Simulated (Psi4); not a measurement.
# SiCNClF2 (SMILES N#C[Si](F)(F)Cl) at wB97M-V/cc-pVDZ, part 2 of 2

Psi4 1.11.

### Step 3. The distorted shape

Contents of job.json:

```json
{
 "schema_name": "qcschema_input",
 "schema_version": 1,
 "molecule": {
  "schema_name": "qcschema_molecule",
  "schema_version": 2,
  "symbols": ["N", "C", "Si", "F", "F", "Cl"],
  "geometry": [2.90979273, -2.88410946, 4.13542374, 1.21792093, -1.97156071, 3.11988492, -1.47399394, -0.48623598, 1.55084532, -3.54040945, -2.55926554, 1.10222434, 0.16554001, 1.35909103, -3.17285016, -2.84310051, 2.32038526, 3.67433056],
  "molecular_charge": 0,
  "molecular_multiplicity": 1,
  "fix_symmetry": "c1",
  "fix_com": true,
  "fix_orientation": true
 },
 "driver": "energy",
 "model": {
  "method": "wb97m-v",
  "basis": "cc-pVDZ"
 },
 "keywords": {
  "reference": "rks",
  "puream": true,
  "e_convergence": 1e-09,
  "d_convergence": 1e-08,
  "scf_type": "pk",
  "dft_radial_points": 99,
  "dft_spherical_points": 590
 }
}
```

Started as:

```
$ psi4 --qcschema job.json -n 1 --memory 2200MB
```

stdout:

```text
Psi4 1.11 release

   => Loading Basis Set <=

    Name: CC-PVDZ
    Role: ORBITAL
    Keyword: BASIS

         ---------------------------------------------------------
                                   SCF
                              RKS Reference
                        1 Threads,   2098 MiB Core
         ---------------------------------------------------------

  ==> Geometry <==

    Molecular point group: c1
    Full point group: C1

    Geometry (in Bohr), charge = 0, multiplicity = 1:

       Center              X                  Y                   Z               Mass
    ------------   -----------------  -----------------  -----------------  -----------------
         N            2.909792730000    -2.884109460000     4.135423740000    14.003074004430
         C            1.217920930000    -1.971560710000     3.119884920000    12.000000000000
         SI          -1.473993940000    -0.486235980000     1.550845320000    27.976926534650
         F           -3.540409450000    -2.559265540000     1.102224340000    18.998403162730
         F            0.165540010000     1.359091030000    -3.172850160000    18.998403162730
         CL          -2.843100510000     2.320385260000     3.674330560000    34.968852682000

  Running in c1 symmetry.

  Rotational constants: A =      0.05604  B =      0.03758  C =      0.02986 [cm^-1]
  Rotational constants: A =   1680.14010  B =   1126.58326  C =    895.24469 [MHz]
  Nuclear repulsion =  316.171380593553465

  Charge       = 0
  Multiplicity = 1
  Electrons    = 62
  Nalpha       = 31
  Nbeta        = 31

  ==> Algorithm <==

  SCF Algorithm Type is PK.
  DIIS enabled.
  MOM disabled.
  Fractional occupation disabled.
  Guess Type is SAD.
  Energy threshold   = 1.00e-09
  Density threshold  = 1.00e-08
  Integral threshold = 1.00e-12

  ==> Primary Basis <==

  Basis Set: CC-PVDZ
    Blend: CC-PVDZ
    Number of shells: 40
    Number of basis functions: 92
    Number of Cartesian functions: 98
    Spherical Harmonics?: true
    Max angular momentum: 2

  ==> DFT Potential <==

   => LibXC <=

    Version 7.1.2

   => Composite Functional: WB97M-V <=

    wB97M-V Hyb-GGA Exchange-Correlation Functional

    Deriv               =              1
    GGA                 =           TRUE
    Meta                =           TRUE

    Exchange Hybrid     =           TRUE
    MP2 Hybrid          =          FALSE

   => Exchange-Correlation Functionals <=

    1.0000   wB97M-V exchange-correlation functional

   => Exact (HF) Exchange <=

    0.8500            HF,LR [omega = 0.3000]
    0.1500               HF

   => LibXC Density Thresholds  <==

    XC_HYB_MGGA_XC_WB97M_V:  1.00E-13

   => VV10 Non-Local Parameters <=

    VV10 B              =     6.0000E+00
    VV10 C              =     1.0000E-02

   => Molecular Quadrature <=

    Radial Scheme          =       TREUTLER
    Pruning Scheme         =           NONE
    Nuclear Scheme         =       TREUTLER

    Blocking Scheme        =         OCTREE
    BS radius alpha        =              1
    Pruning alpha          =              1
    Radial Points          =             99
    Spherical Points       =            590
    Total Points           =         333169
    Total Blocks           =           2482
    Max Points             =            256
    Max Functions          =             92
    Weights Tolerance      =       1.00E-15

  ==> Integral Setup <==

  Using in-core PK algorithm.
   Calculation information:
      Number of atoms:                   6
      Number of AO shells:              40
      Number of primitives:            188
      Number of atomic orbitals:        98
      Number of basis functions:        92

      Integral cutoff                 1.00e-12
      Number of threads:                 1

  Performing in-core PK
  Using 27458343 doubles for integral storage.
  We computed 266489 shell quartets total.
  Whereas there are 336610 unique shell quartets.

  Computing range-separated integrals for PK
  We computed 266489 wK shell quartets total.
  Whereas there are 336610 wK unique shell quartets.

  ==> DiskJK: Disk-Based J/K Matrices <==

    J tasked:                  Yes
    K tasked:                  Yes
    wK tasked:                 Yes
    Omega:               3.000E-01
    Memory [MiB]:              546
    Schwarz Cutoff:          1E-12

  Cached 50.0% of DFT collocation blocks in 0.792 [GiB].

  Minimum eigenvalue in the overlap matrix is 6.3854373934E-03.
  Reciprocal condition number of the overlap matrix is 1.7596406418E-03.
    Using symmetric orthogonalization.

  ==> Pre-Iterations <==

  SCF Guess: Superposition of Atomic Densities via on-the-fly atomic UHF (no occupation information).

   -------------------------
    Irrep   Nso     Nmo
   -------------------------
     A         92      92
   -------------------------
    Total      92      92
   -------------------------

  ==> Iterations <==

                        Total Energy        Delta E     RMS |[F,P]|

   @RKS iter SAD: -1040.94596033086214   -1.04095e+03   0.00000e+00
   @RKS iter   1: -1041.81894589179365   -8.72986e-01   8.09025e-03 ADIIS/DIIS
   @RKS iter   2: -1039.92879366452166    1.89015e+00   2.40612e-02 ADIIS/DIIS
   @RKS iter   3: -1042.05790001249443   -2.12911e+00   3.43024e-03 ADIIS/DIIS
   @RKS iter   4: -1042.08427539538752   -2.63754e-02   2.39918e-03 ADIIS/DIIS
   @RKS iter   5: -1042.09895777189308   -1.46824e-02   8.35467e-04 ADIIS/DIIS
   @RKS iter   6: -1042.10046453111181   -1.50676e-03   4.96610e-04 ADIIS/DIIS
   @RKS iter   7: -1042.10125181265357   -7.87282e-04   1.01038e-04 ADIIS/DIIS
   @RKS iter   8: -1042.10129053605692   -3.87234e-05   1.32968e-05 DIIS
   @RKS iter   9: -1042.10129251887884   -1.98282e-06   5.80354e-06 DIIS
   @RKS iter  10: -1042.10129307777765   -5.58899e-07   2.49680e-06 DIIS
   @RKS iter  11: -1042.10129335996180   -2.82184e-07   1.52581e-06 DIIS
   @RKS iter  12: -1042.10129351276669   -1.52805e-07   9.97036e-07 DIIS
   @RKS iter  13: -1042.10129356367088   -5.09042e-08   2.55522e-07 DIIS
   @RKS iter  14: -1042.10129356717721   -3.50633e-09   6.91879e-08 DIIS
   @RKS iter  15: -1042.10129356732068   -1.43473e-10   1.87995e-08 DIIS
   @RKS iter  16: -1042.10129356732455   -3.86535e-12   7.68351e-09 DIIS
  Energy and wave function converged.

  ==> Post-Iterations <==

   Electrons on quadrature grid:
      Ntotal   =   62.0000033456 ; deviation = 3.346e-06

    Orbital Energies [Eh]
    ---------------------

    Doubly Occupied:

       1A   -101.963945     2A    -66.648268     3A    -25.008483
       4A    -24.820317     5A    -14.598163     6A    -10.446078
       7A     -9.731550     8A     -7.434443     9A     -7.427847
      10A     -7.427441    11A     -5.658961    12A     -3.974346
      13A     -3.973846    14A     -3.971907    15A     -1.422991
      16A     -1.152516    17A     -1.096536    18A     -1.042030
      19A     -0.785635    20A     -0.691088    21A     -0.649744
      22A     -0.639098    23A     -0.591069    24A     -0.532154
      25A     -0.528358    26A     -0.519079    27A     -0.505428
      28A     -0.497350    29A     -0.403778    30A     -0.402738
      31A     -0.402552

    Virtual:

      32A     -0.104050    33A      0.001373    34A      0.014429
      35A      0.121060    36A      0.147867    37A      0.159147
      38A      0.182773    39A      0.263381    40A      0.333709
      41A      0.354528    42A      0.412190    43A      0.420793
      44A      0.437954    45A      0.500525    46A      0.523018
      47A      0.565195    48A      0.585193    49A      0.624578
      50A      0.646508    51A      0.673279    52A      0.719715
      53A      0.743827    54A      0.768870    55A      0.794761
      56A      0.851833    57A      0.888063    58A      0.892437
      59A      0.903003    60A      0.915868    61A      0.949613
      62A      1.144501    63A      1.156499    64A      1.165953
      65A      1.268706    66A      1.299507    67A      1.321583
      68A      1.336725    69A      1.390469    70A      1.419019
      71A      1.430697    72A      1.443891    73A      1.475214
      74A      1.583783    75A      1.879370    76A      1.939548
      77A      1.940057    78A      2.288920    79A      2.473166
      80A      2.480735    81A      2.531872    82A      2.892350
      83A      3.593738    84A      3.596832    85A      3.649673
      86A      3.674962    87A      3.786545    88A      3.790453
      89A      3.790929    90A      3.806925    91A      3.806961
      92A      3.890650

    Final Occupation by Irrep:
              A
    DOCC [    31 ]
    NA   [    31 ]
    NB   [    31 ]

  @RKS Final Energy: -1042.10129356732455

   => Energetics <=

    Nuclear Repulsion Energy =            316.1713805935534651
    One-Electron Energy =               -2067.7588660107312535
    Two-Electron Energy =                 771.3232262985742409
    DFT Exchange-Correlation Energy =     -62.0945402732016021
    Empirical Dispersion Energy =           0.0000000000000000
    VV10 Nonlocal Energy =                  0.2575058244806011
    Total Energy =                      -1042.1012935673245465

Computation Completed

Properties will be evaluated at   0.000000,   0.000000,   0.000000 [a0]

Properties computed using the SCF density matrix

 Multipole Moments:

 ------------------------------------------------------------------------------------
     Multipole            Electronic (a.u.)      Nuclear  (a.u.)        Total (a.u.)
 ------------------------------------------------------------------------------------

 L = 1.  Multiply by 2.5417464519 to convert [e a0] to [Debye]
 Dipole X            :         70.6939546          -71.6663741           -0.9724195
 Dipole Y            :         10.1065925          -10.1804554           -0.0738628
 Dipole Z            :       -111.7233469          113.2070973            1.4837504
 Magnitude           :                                                    1.7755480

 ------------------------------------------------------------------------------------

	total time  =         92 seconds =       1.53 minutes

    Psi4 run time: 0:01:31.98
```

The result, in JSON:

```text
{
 "driver": "energy",
 "model": {
  "method": "wb97m-v",
  "basis": "cc-pVDZ"
 },
 "success": true,
 "return_result": -1042.1012935673245,
 "properties": {
  "calcinfo_nbasis": 92,
  "calcinfo_nmo": 92,
  "calcinfo_nalpha": 31,
  "calcinfo_nbeta": 31,
  "calcinfo_natom": 6,
  "nuclear_repulsion_energy": 316.17138059355347,
  "return_energy": -1042.1012935673245,
  "scf_one_electron_energy": -2067.7588660107313,
  "scf_two_electron_energy": 771.3232262985742,
  "scf_vv10_energy": 0.2575058244806011,
  "scf_xc_energy": -62.0945402732016,
  "scf_dipole_moment": [-0.9724194996287423, -0.07386282145727385, 1.483750391105275],
  "scf_total_energy": -1042.1012935673245,
  "scf_iterations": 16
 }
}
```

Wall time 93 s (1 thread of Intel Xeon 6975P-C (Granite Rapids), shared host); peak memory 1.3 GiB.

### Step 4. Summary of results

This closing draws on all 2 parts.

Level: wB97M-V/cc-pVDZ.

| quantity | value |
| --- | --- |
| first shape: total energy | -1042.30272 Eh |
| first shape: dipole moment | 1.82 D |
| first shape: HOMO energy | -12.66 eV |
| first shape: LUMO energy | 1.09 eV |
| first shape: HOMO–LUMO gap | 13.75 eV |
| distorted shape: total energy | -1042.10129 Eh |
| distorted shape: dipole moment | 4.51 D |
| distorted shape: HOMO energy | -10.95 eV |
| distorted shape: LUMO energy | -2.83 eV |
| distorted shape: HOMO–LUMO gap | 8.12 eV |
| energy change with the Si3–F5 bond stretched from 1.567 to 2.820 Å | 5.481 eV |

What this shows: With the Si3–F5 bond stretched from 1.567 to 2.820 Å the energy rises by 5.48 eV (529 kJ/mol). The first shape isn't relaxed at this level, so the change isn't measured from a minimum. A restricted reference can't describe the breaking bond well at this length.
